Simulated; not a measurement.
# IrRh2: from a guess to a relaxed structure, part 3 of 4

The task: take a trial cell of IrRh2 to zero force and stress.

DFT PBE, scalar-relativistic, plane waves, PAW. The steps go on from the part before.

### 4 Spin check on a coarse mesh

input.yaml reads:

```yaml
crystal:
  lattice:
    - [2.7493283103, 0.0, 0.0]
    - [-1.3746641552, 2.3809881601, 0.0]
    - [0.0, 0.0, 13.0713783545]
  atoms:
    - { symbol: Ir, position: [0.6666666667, 0.3333333333, 0.1674907121], spin: 1.0 }
    - { symbol: Ir, position: [0.6666666667, 0.3333333333, 0.8325092879], spin: 1.0 }
    - { symbol: Rh, position: [0.3333333333, 0.6666666667, 0.0], spin: 1.0 }
    - { symbol: Rh, position: [0.3333333333, 0.6666666667, 0.3331655549], spin: 1.0 }
    - { symbol: Rh, position: [0.3333333333, 0.6666666667, 0.6668344451], spin: 1.0 }
    - { symbol: Rh, position: [0.6666666667, 0.3333333333, 0.5], spin: 1.0 }
basis:
  ecutwfc: 420
kpoints:
  mp_grid: { grid: [6, 6, 2] }
hamiltonian:
  xc: pbe
scf:
  occupations: { method: gaussian, width: 0.1 }
  lower_state_search: "off"
output:
  forces: true
  stress: true
  eigenvalues: true
  populations: true
magnetization:
  spin_polarized: true
```

Run with:

```bash
$ dft run input.yaml --threads 1 --pin off --max-ram 2560MiB --backend cpu --events-out ev --progress --plain --runs-dir out
```

The program printed, shortened:

```text
[...]
SCF converged after 23 iterations
Magnetization: -0.0000 μB (51.0000 up, 51.0000 down)
Absolute magnetization: 0.0000 μB (∫|ρ↑−ρ↓|, with the PAW one-centre terms)
Spin contamination: 0.0000 ħ² per cell (⟨S²⟩ above its minimum at these occupations)
[...]
        0.000000       0.000000       0.005589
  P = ⅓ Tr σ = 0.0843 GPa (0.843 kbar)
--- Band table (eV; the first three rows and the last of 28) ---
[...]
--- Löwdin populations: 6 sites ---
  site symbol       q [e]    m [muB]
     0     Ir     16.7466    -0.0000
     1     Ir     16.7466    -0.0000
     2     Rh     16.9581    -0.0000
     3     Rh     16.9248    -0.0000
     4     Rh     16.9248    -0.0000
     5     Rh     16.9265    -0.0000
  spilling = 0.007574 (of n_electrons = 102.000000)
```

It took 36 s on 1 thread of Intel Xeon Platinum 8259CL at 2.50GHz (Skylake/Cascade Lake), shared host; peak memory 0.46 GiB.

Site by site:

| atom | Löwdin electrons |
| --- | --- |
| Ir1 | 16.75 |
| Ir2 | 16.75 |
| Rh3 | 16.96 |
| Rh4 | 16.92 |
| Rh5 | 16.92 |
| Rh6 | 16.93 |

The Löwdin counts miss 0.77 of the 102 electrons, which the atomic orbitals do not span, so they are no charges.

The same cell is solved with trial moments on Ir and Rh. The largest site moment that stays is 0.00 μB and the cell's total 0.00 μB. The workflow keeps spin only above 0.25 μB on a site, so the next run goes without spin.

[end of part 3 of 4]
